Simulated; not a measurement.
# MnBr: one candidate structure, part 3 of 4

Where does MnBr go from the start given, caesium chloride type (Pm-3m, No. 221)?

DFT PBE, scalar-relativistic, plane waves, PAW. Earlier steps stand in the parts before.

**4. The relaxation (candidate A)**

Input file input.yaml:

```yaml
crystal:
  lattice:
    - [3.3855532588, 0.0, 0.0]
    - [0.0, 3.3855532588, 0.0]
    - [0.0, 0.0, 3.3855532588]
  atoms:
    - { symbol: Mn, position: [0.0, 0.0, 0.0], spin: 4.29 }
    - { symbol: Br, position: [0.5, 0.5, 0.5] }
basis:
  ecutwfc: 420
kpoints:
  mp_grid: { grid: [16, 16, 16] }
hamiltonian:
  xc: pbe
scf:
  occupations: { method: gaussian, width: 0.1 }
output:
  forces: true
  stress: true
  eigenvalues: true
  populations: true
magnetization:
  spin_polarized: true
relax:
  adjacent_minimum: "off"
  f_tol: 0.01
  max_steps: 80
  cell: { stress_tol: 0.05 }
```

On the command line:

```bash
$ dft run input.yaml --threads 1 --pin off --max-ram 2560MiB --backend cpu --events-out ev --progress --plain --runs-dir out
```

What it wrote:

```text
Warning: RAYON_NUM_THREADS=1 ignored (pool sized by the plan → 1); use --threads N
Engine: dft, x86_64-unknown-linux-gnu
Pseudopotentials: kind: paw
Pseudopotential: Mn, paw, valence charge 15, recommended cutoff 420 eV (normal), Mn.paw
Pseudopotential: Br, paw, valence charge 7, recommended cutoff 420 eV (normal), Br.paw
Functional definition: PBE
  parameter kappa = 0.804
  parameter beta = 0.06672455060314922
  exchange = pbe_x(kappa = kappa, mu = beta*pi^2/3)
  correlation = pbe_c(beta = beta)
Crystal: 2 atoms, lattice volume = 38.805 Å³
Basis set: ecut = 420 eV, 751 PW (Γ), exchange–correlation on 48×48×48 points (8 copies of the dense FFT grid, shifted against one another)
Bands: 18, of which v1, the nominal top of the filled ones, is band 11 counted from 1 (10 counted from 0)
Symmetry: 48 space group operations
Space group: Pm-3m (ITA 221), of the structure as read, at distance tolerance 3.4e-5 Å
Magnetic group: BNS 221.92 (UNI 1594), of the structure as read, at distance tolerance 3.4e-5 Å
k-points: 165 of 4096
Non-local potential: Mn, projectors of the file, l = 0: 3, l = 1: 2, l = 2: 3, l = 3: 1
Non-local potential: Br, projectors of the file, l = 0: 2, l = 1: 2, l = 2: 2
PAW form: soft (Blöchl's): semilocal exchange-correlation on the pseudo side does not see the compensation charge
PAW one-centre angular grid: Mn, 590 points (default); XC on 64 Gauss nodes
PAW one-centre angular grid: Br, 110 points (default); XC on 64 Gauss nodes
Initial density: superposition of atomic densities (chi_scale 0.1, normalization cell, long waves kept (reshape's long-wave potential 0.00 eV rms))
Starting moments: Σ|m| = 4.29 μB on 1 of 2 sites
Initial wavefunctions: pseudopotential atomic-orbital guess
Functional: x = pbe(κ = 0.804, μ = 0.2195149727645171), c = pbe(β = 0.06672455060314922)
SCF iter   1: F=—  HF=-6682.491109 eV  |F-HF|=—  |Δ(HF+E_count)|=         —  Δρ=9.31e-2 (↑9.31e-2 ↓8.16e-2)  dr2=1.26e1  dr2_m=8.44e-2  M=4.110 μB ∫|m|=4.112 μB  β_m=0.30  ethr=3.10e-3  ⟨swp⟩=5.8  Hψ=26296  notcnv=0
Mixer restart at iter 1: flushing history
preconditioner: auto → none  [metal: Δε(μ)=0.018 eV  Ē_g=10.028 eV  σ=0.100 eV  W_gap=0.10  n_scr=6 (ndim 8)  ℏωp=22.3 eV  f_vac=0.000  D(μ)=1.01/eV (n_scr^D=6)  sad-step TF]
SCF iter   2: F=—  HF=-6681.800624 eV  |F-HF|=—  |Δ(HF+E_count)|=   6.90e-1  Δρ=4.11e-2 (↑3.63e-2 ↓4.11e-2)  dr2=3.47e0  dr2_m=2.32e-2  M=4.113 μB ∫|m|=4.120 μB  β_m=0.41  ethr=3.10e-3  ⟨swp⟩=3.0  Hψ=15348  notcnv=0  defer=575
SCF iter   3: F=—  HF=-6681.487509 eV  |F-HF|=—  |Δ(HF+E_count)|=   3.13e-1  Δρ=1.56e-2 (↑1.56e-2 ↓9.96e-3)  dr2=6.82e-2  dr2_m=2.59e-2  M=4.078 μB ∫|m|=4.091 μB  β_m=0.52  ethr=3.10e-3  ⟨swp⟩=3.7  Hψ=14260  notcnv=0  defer=620
SCF iter   4: F=—  HF=-6681.411853 eV  |F-HF|=—  |Δ(HF+E_count)|=         —  Δρ=6.05e-3 (↑6.05e-3 ↓3.13e-3)  dr2=7.65e-3  dr2_m=3.35e-3  M=4.070 μB ∫|m|=4.087 μB  β_m=0.52  ethr=3.10e-4  ⟨swp⟩=2.0  Hψ=13389  notcnv=0  defer=613
Mixer restart at iter 4: flushing history
SCF iter   5: F=—  HF=-6681.408470 eV  |F-HF|=—  |Δ(HF+E_count)|=   3.38e-3  Δρ=2.65e-3 (↑1.29e-3 ↓2.65e-3)  dr2=5.55e-3  dr2_m=4.24e-4  M=4.066 μB ∫|m|=4.086 μB  β_m=0.51  ethr=3.48e-5  ⟨swp⟩=2.0  Hψ=10916  notcnv=0  defer=614
SCF iter   6: F=—  HF=-6681.410497 eV  |F-HF|=—  |Δ(HF+E_count)|=   2.03e-3  Δρ=2.83e-3 (↑2.83e-3 ↓1.11e-3)  dr2=2.80e-3  dr2_m=5.32e-4  M=4.066 μB ∫|m|=4.086 μB  β_m=0.50  ethr=2.52e-5  ⟨swp⟩=2.2  Hψ=10899  notcnv=0  defer=614
SCF iter   7: F=—  HF=-6681.409934 eV  |F-HF|=—  |Δ(HF+E_count)|=   5.63e-4  Δρ=3.01e-4 (↑3.01e-4 ↓1.19e-4)  dr2=4.87e-5  dr2_m=7.64e-6  M=4.064 μB ∫|m|=4.086 μB  β_m=0.68  ethr=1.27e-5  ⟨swp⟩=2.5  Hψ=11131  notcnv=0  defer=613
SCF iter   8: F=—  HF=-6681.409913 eV  |F-HF|=—  |Δ(HF+E_count)|=   2.06e-5  Δρ=5.42e-5 (↑3.63e-5 ↓5.42e-5)  dr2=2.30e-6  dr2_m=1.07e-7  M=4.064 μB ∫|m|=4.085 μB  β_m=0.61  ethr=2.22e-7  ⟨swp⟩=2.3  Hψ=8290  notcnv=0  defer=613
SCF iter   9: F=—  HF=-6681.409914 eV  |F-HF|=—  |Δ(HF+E_count)|=   4.21e-7  Δρ=3.79e-5 (↑1.21e-5 ↓3.79e-5)  dr2=7.51e-7  dr2_m=9.39e-8  M=4.064 μB ∫|m|=4.085 μB  β_m=0.80  ethr=1.04e-8  ⟨swp⟩=2.0  Hψ=8098  notcnv=0  defer=613
SCF iter  10: F=—  HF=-6681.409915 eV  |F-HF|=—  |Δ(HF+E_count)|=   7.24e-7  Δρ=1.29e-5 (↑4.54e-6 ↓1.29e-5)  dr2=8.11e-8  dr2_m=8.21e-9  M=4.063 μB ∫|m|=4.085 μB  β_m=0.90  ethr=3.42e-9  ⟨swp⟩=2.1  Hψ=7451  notcnv=0  defer=613
SCF iter  11: F=-6681.409915 eV  HF=-6681.409915 eV  |F-HF|=9.72e-9  |Δ(HF+E_count)|=   5.13e-8  Δρ=2.95e-6 (↑2.95e-6 ↓2.89e-6)  dr2=1.10e-8  dr2_m=9.52e-11  M=4.063 μB ∫|m|=4.085 μB  ethr=3.69e-10  ⟨swp⟩=8.6  Hψ=30451  notcnv=0
SCF 1 converged in 11 iterations: F = -6681.409915 eV  dr2 = 1.10e-8
relax step   1: F+E_penalty+E_count = -6681.40991461 eV  Δ(F+E_penalty+E_count) = +0.000e0 eV  max|allowed force component| = 1.630e-29 eV/Å  Δτ_max = 0.0000 Å  P = -0.307 GPa  Ω = 38.805 Å³  (11 SCF iters, dr2 threshold 1.00e-7 eV, accepted)
Crystal: 2 atoms, lattice volume = 38.547 Å³
Basis set: ecut = 420 eV, 739 PW (Γ), exchange–correlation on 48×48×48 points (8 copies of the dense FFT grid, shifted against one another)
Initial density: handed on by an earlier stage of this run
Starting moments: Σ|m| = 4.29 μB on 1 of 2 sites; this step starts from the density that it was given
Initial wavefunctions: those handed on with the density
iter 1 solved again at ethr=9.55e-7 eV; its pass at ethr=3.10e-3 eV (dr2=2.10e-4 eV) is discarded
SCF iter   1: F=—  HF=-6681.410213 eV  |F-HF|=—  |Δ(HF+E_count)|=         —  Δρ=4.88e-4 (↑1.95e-4 ↓4.88e-4)  dr2=2.18e-4  dr2_m=2.55e-5  M=4.059 μB ∫|m|=4.080 μB  β_m=0.65  ethr=9.55e-7  ⟨swp⟩=2.1  Hψ=33753  notcnv=0
preconditioner: auto → none  [metal: Δε(μ)=0.013 eV  Ē_g=10.404 eV  σ=0.100 eV  W_gap=0.07  n_scr=6 (ndim 8)  ℏωp=22.4 eV  f_vac=0.000  D(μ)=0.77/eV (n_scr^D=6)]
SCF iter   2: F=—  HF=-6681.410271 eV  |F-HF|=—  |Δ(HF+E_count)|=   5.82e-5  Δρ=6.08e-4 (↑6.08e-4 ↓1.52e-4)  dr2=1.29e-4  dr2_m=2.92e-5  M=4.058 μB ∫|m|=4.079 μB  β_m=0.37  ethr=9.55e-7  ⟨swp⟩=2.3  Hψ=8940  notcnv=0
SCF iter   3: F=—  HF=-6681.410207 eV  |F-HF|=—  |Δ(HF+E_count)|=   6.39e-5  Δρ=1.66e-4 (↑1.57e-4 ↓1.66e-4)  dr2=4.61e-6  dr2_m=8.25e-6  M=4.058 μB ∫|m|=4.080 μB  β_m=0.51  ethr=5.88e-7  ⟨swp⟩=2.5  Hψ=8346  notcnv=0
SCF iter   4: F=—  HF=-6681.410215 eV  |F-HF|=—  |Δ(HF+E_count)|=   8.08e-6  Δρ=5.68e-5 (↑5.68e-5 ↓4.96e-5)  dr2=1.71e-7  dr2_m=9.38e-7  M=4.058 μB ∫|m|=4.080 μB  β_m=0.56  ethr=2.09e-8  ⟨swp⟩=2.2  Hψ=8340  notcnv=0
SCF iter   5: F=—  HF=-6681.410217 eV  |F-HF|=—  |Δ(HF+E_count)|=   2.20e-6  Δρ=1.72e-5 (↑5.10e-6 ↓1.72e-5)  dr2=6.97e-8  dr2_m=2.88e-8  M=4.058 μB ∫|m|=4.079 μB  β_m=0.78  ethr=7.76e-10  ⟨swp⟩=2.1  Hψ=9637  notcnv=0
SCF iter   6: F=—  HF=-6681.410218 eV  |F-HF|=—  |Δ(HF+E_count)|=         —  Δρ=7.32e-6 (↑4.09e-6 ↓7.32e-6)  dr2=4.17e-8  dr2_m=1.70e-9  M=4.058 μB ∫|m|=4.079 μB  β_m=0.78  ethr=3.17e-10  ⟨swp⟩=2.0  Hψ=9459  notcnv=0
Mixer restart at iter 6: flushing history
SCF iter   7: F=-6681.410218 eV  HF=-6681.410218 eV  |F-HF|=1.62e-9  |Δ(HF+E_count)|=   1.13e-7  Δρ=7.36e-6 (↑7.36e-6 ↓5.99e-6)  dr2=3.95e-9  dr2_m=1.40e-8  M=4.057 μB ∫|m|=4.079 μB  ethr=1.90e-10  ⟨swp⟩=2.2  Hψ=18591  notcnv=0
SCF 2 converged in 7 iterations: F = -6681.410218 eV  dr2 = 3.95e-9
relax step   2: F+E_penalty+E_count = -6681.41021842 eV  Δ(F+E_penalty+E_count) = -3.038e-4 eV  max|allowed force component| = 1.282e-30 eV/Å  Δτ_max = 0.0000 Å  P = +0.007 GPa  Ω = 38.547 Å³  energy of the carried Pulay correction = +6.069e-5 eV  (7 SCF iters, dr2 threshold 2.00e-7 eV, accepted)
Initial wavefunctions: pseudopotential atomic-orbital guess (no wavefunctions were taken with the density)
iter 1 solved again at ethr=1.39e-8 eV; its pass at ethr=3.10e-3 eV (dr2=3.05e-6 eV) is discarded
SCF iter   1: F=—  HF=-6681.410157 eV  |F-HF|=—  |Δ(HF+E_count)|=         —  Δρ=1.44e-5 (↑1.44e-5 ↓6.70e-6)  dr2=6.20e-8  dr2_m=2.24e-8  M=4.058 μB ∫|m|=4.079 μB  β_m=0.65  ethr=1.39e-8  ⟨swp⟩=4.5  Hψ=50367  notcnv=0
preconditioner: auto → none  [metal: Δε(μ)=0.010 eV  Ē_g=10.409 eV  σ=0.100 eV  W_gap=0.06  n_scr=6 (ndim 8)  ℏωp=22.4 eV  f_vac=0.000  D(μ)=0.76/eV (n_scr^D=6)]
SCF iter   2: F=—  HF=-6681.410158 eV  |F-HF|=—  |Δ(HF+E_count)|=   8.50e-7  Δρ=7.11e-6 (↑7.11e-6 ↓6.99e-6)  dr2=5.59e-8  dr2_m=5.03e-10  M=4.058 μB ∫|m|=4.079 μB  β_m=0.37  ethr=2.82e-10  ⟨swp⟩=2.1  Hψ=9397  notcnv=0
SCF iter   3: F=—  HF=-6681.410158 eV  |F-HF|=—  |Δ(HF+E_count)|=   7.44e-9  Δρ=3.86e-6 (↑3.65e-6 ↓3.86e-6)  dr2=1.00e-9  dr2_m=3.76e-9  M=4.058 μB ∫|m|=4.079 μB  β_m=0.57  ethr=2.54e-10  ⟨swp⟩=2.6  Hψ=8097  notcnv=0
SCF iter   4: F=—  HF=-6681.410158 eV  |F-HF|=—  |Δ(HF+E_count)|=   2.98e-8  Δρ=2.37e-6 (↑5.82e-7 ↓2.37e-6)  dr2=1.74e-9  dr2_m=6.64e-10  M=4.058 μB ∫|m|=4.079 μB  β_m=0.79  ethr=4.56e-12  ⟨swp⟩=2.0  Hψ=9601  notcnv=0
SCF iter   5: F=—  HF=-6681.410158 eV  |F-HF|=—  |Δ(HF+E_count)|=   1.17e-8  Δρ=8.44e-7 (↑8.44e-7 ↓3.72e-7)  dr2=2.89e-10  dr2_m=7.32e-11  M=4.057 μB ∫|m|=4.079 μB  β_m=0.70  ethr=4.56e-12  ⟨swp⟩=2.0  Hψ=9618  notcnv=0
SCF iter   6: F=—  HF=-6681.410158 eV  |F-HF|=—  |Δ(HF+E_count)|=  1.21e-10  Δρ=2.87e-7 (↑2.87e-7 ↓2.04e-7)  dr2=7.69e-11  dr2_m=1.49e-12  M=4.057 μB ∫|m|=4.079 μB  β_m=0.75  ethr=1.31e-12  ⟨swp⟩=2.0  Hψ=8238  notcnv=0
SCF iter   7: F=—  HF=-6681.410158 eV  |F-HF|=—  |Δ(HF+E_count)|=  6.64e-11  Δρ=1.84e-8 (↑1.84e-8 ↓1.44e-8)  dr2=2.86e-13  dr2_m=3.01e-14  M=4.057 μB ∫|m|=4.079 μB  β_m=0.87  ethr=1.00e-12  ⟨swp⟩=1.9  Hψ=6962  notcnv=0
SCF iter   8: F=-6681.410158 eV  HF=-6681.410158 eV  |F-HF|=1.82e-12  |Δ(HF+E_count)|=  9.09e-13  Δρ=2.76e-9 (↑2.76e-9 ↓2.72e-9)  dr2=7.04e-15  dr2_m=1.61e-16  M=4.057 μB ∫|m|=4.079 μB  ethr=1.00e-12  ⟨swp⟩=3.9  Hψ=21985  notcnv=0
SCF 3 converged in 8 iterations: F = -6681.410158 eV  dr2 = 7.04e-15
relax step   3: F+E_penalty+E_count = -6681.41015836 eV  Δ(F+E_penalty+E_count) = +6.006e-5 eV  max|allowed force component| = 9.203e-31 eV/Å  Δτ_max = 0.0000 Å  P = +0.008 GPa  Ω = 38.547 Å³  stress off target by 7.61e-3 GPa  SCF on the basis re-selected at this cell (its energy is not comparable with the rows above)  (8 SCF iters)
basis re-selected at this cell: Δ(F+E_penalty+E_count) = +6.006e-5 eV, ΔP = +0.001 GPa vs the last step (what re-selecting the basis moved, of the pressure what is left beyond the Pulay correction that the steps carried, after the strain that the cell walked since its last selection, with what the two solves' SCF thresholds leave and, on support functions, any second-order correction that the steps lacked; it is no measure of the basis error at this ecutwfc). This SCF's stress stands 7.61e-3 GPa from its target on what of the cell is left free (relax.cell.stress_tol is 5.00e-2 GPa) and its largest allowed force component is 9.20e-31 eV/Å (relax.f_tol is 1.00e-2 eV/Å): within both
SCF converged after 8 iterations
Magnetization: 4.0575 μB (13.0287 up, 8.9713 down)
Absolute magnetization: 4.0790 μB (∫|ρ↑−ρ↓|, with the PAW one-centre terms)
Spin contamination: 0.0626 ħ² per cell (⟨S²⟩ above its minimum at these occupations)
Per-site moments (μB) at R_I (Å): [(3.866994554804704, 1.2067574232359757), (0.09490474302970014, 1.2067574232359757)]
Free energy (F): -6681.410158 eV
Harris-Foulkes:  -6681.410158 eV  (|F-HF|=1.82e-12)
Internal energy: -6681.406354 eV  (E = F + TS)
E sigma→0 (E₀):  -6681.408256 eV
Entropy (-TS):   -0.003804 eV (-1.902 meV/atom)
Fermi energy:    11.342800 eV
--- Per-component energies (eV) ---
  E_band       = -277.062726
  E_kinetic    = 437.925613
  E_local      = -2525.520632  (includes V_loc(G=0)·N_el)
  E_nonlocal   = 325.619196
  E_hartree    = 1028.625153
  E_xc         = -374.875675
  E_vxc        = -244.790127  (∫ρ·V_xc dr)
  E_paw        = -3557.286025  (= ΣΔE_a)
  E_vpaw       = -327.547078  (= ΣTr[D̂ρ^β])
  E_aug_tail   = -0.000010  (compensation charges beyond the density's cutoff)
  E_ewald      = -2015.893975
  E_smearing   = -0.003804  (= −TS)
  E_closure    = -0.000000  (closes the sum)
  Σ components = -6681.410158   (vs F -6681.410158, Δ=0.00e0)
--- Forces (eV/Å), atoms counted from 1 ---
  atom   1  Mn    -0.00000000     0.00000000    -0.00000000
  atom   2  Br     0.00000000    -0.00000000    -0.00000000
  max |Σ_I F_I| component: 1.31e-30 eV/Å
--- Stress (GPa, compression-positive) ---
        0.007612       0.000000       0.000000
        0.000000       0.007612      -0.000000
        0.000000      -0.000000       0.007612
  P = ⅓ Tr σ = 0.0076 GPa (0.076 kbar)
--- Band table (eV; the first three rows and the last of 330) ---
  k-point 0 ↑: bands = ["-69.8091", "-38.6013", "-38.6013", "-38.6013", "-6.7081", "7.2264", "7.2264", "7.2264", "8.0875", "8.0875", "8.9221", "8.9221", "8.9221", "9.6116", "16.9871", "16.9871", "22.3528", "22.3528"]
  k-point 1 ↑: bands = ["-69.8091", "-38.6018", "-38.6012", "-38.6012", "-6.6856", "6.8038", "7.2046", "7.2046", "8.0978", "8.2258", "8.9244", "8.9671", "8.9671", "9.8958", "16.9909", "17.0956", "22.0226", "22.0226"]
  k-point 2 ↑: bands = ["-69.8090", "-38.6032", "-38.6011", "-38.6011", "-6.6202", "6.0139", "7.1467", "7.1467", "8.1274", "8.4159", "8.9309", "9.0928", "9.0928", "10.4937", "17.0023", "17.3707", "21.2686", "21.2686"]
  k-point 164 ↓: bands = ["-65.7044", "-34.5874", "-34.5874", "-34.5874", "-4.8855", "4.8389", "4.8389", "4.8389", "12.6874", "12.6874", "12.6874", "12.8597", "12.8597", "13.6526", "13.6526", "13.6526", "17.0068", "27.9098"]
--- Relaxed structure (2 steps of the walk, 2 accepted, 1 SCFs on fresh bases) ---
  F+E_penalty+E_count = -6681.41015836 eV   max|allowed force component| = 9.203e-31 eV/Å   (the final SCF, on the basis selected at the relaxed cell)
  cell:  # Å, volume = 38.5475 Å³
    - [3.378044718312095, 1.2839532962581572e-34, 0.0]
    - [1.2839532962581572e-34, 3.378044718312095, -1.6049416203226965e-35]
    - [3.209883240645393e-35, -1.6049416203226965e-35, 3.378044718312095]
  atoms:
    - { symbol: Mn, position: [-1.232545434632467e-34, -7.584894982353644e-35, -2.8443356183826163e-35] }
    - { symbol: Br, position: [0.5, 0.5, 0.5] }
--- Löwdin populations: 2 sites ---
  site symbol       q [e]    m [muB]
     0     Mn     14.4133     3.9669
     1     Br      7.3709     0.1220
  spilling = 0.009810 (of n_electrons = 22.000000)
```

Wall time 39 s (1 thread of Intel Xeon Platinum 8488C (Sapphire Rapids), shared host); peak memory 0.51 GiB.

The steps of the relaxation:

| step | E - E(step 1) (eV/cell) | largest force component (eV/Å) | pressure (GPa) | volume (Å³) |
| --- | --- | --- | --- | --- |
| 1 | 0.0000 | 0.0000 | -0.31 | 38.81 |
| 2 | -0.0003 | 0.0000 | 0.01 | 38.55 |
| 3 | -0.0002 | 0.0000 | 0.01 | 38.55 |

Step 1 is the start. Step 3 repeats the geometry before it on a plane-wave basis chosen anew for that cell, so its energy need not be comparable with the rows above.

|  | before | after | change |
| --- | --- | --- | --- |
| a (Å) | 3.386 | 3.378 | -0.2 % |
| b (Å) | 3.386 | 3.378 | -0.2 % |
| c (Å) | 3.386 | 3.378 | -0.2 % |
| volume (Å³/atom) | 19.40 | 19.27 | -0.7 % |
| shortest distance (Å) | 2.932 | 2.925 | -0.2 % |
| space group (0.01 Å) | Pm-3m | Pm-3m | same |

Forces and stress were held to the start's 48 operations: a distortion of lower symmetry was not tested.

By site:

```
atom  moment in the atom's sphere (μB)  Löwdin electrons
 Mn1                              3.87             14.41
 Br2                              0.09              7.37
```

The Löwdin counts miss 0.22 of the 22 electrons, which the atomic orbitals do not span, so they are no charges.

[end of part 3 of 4]
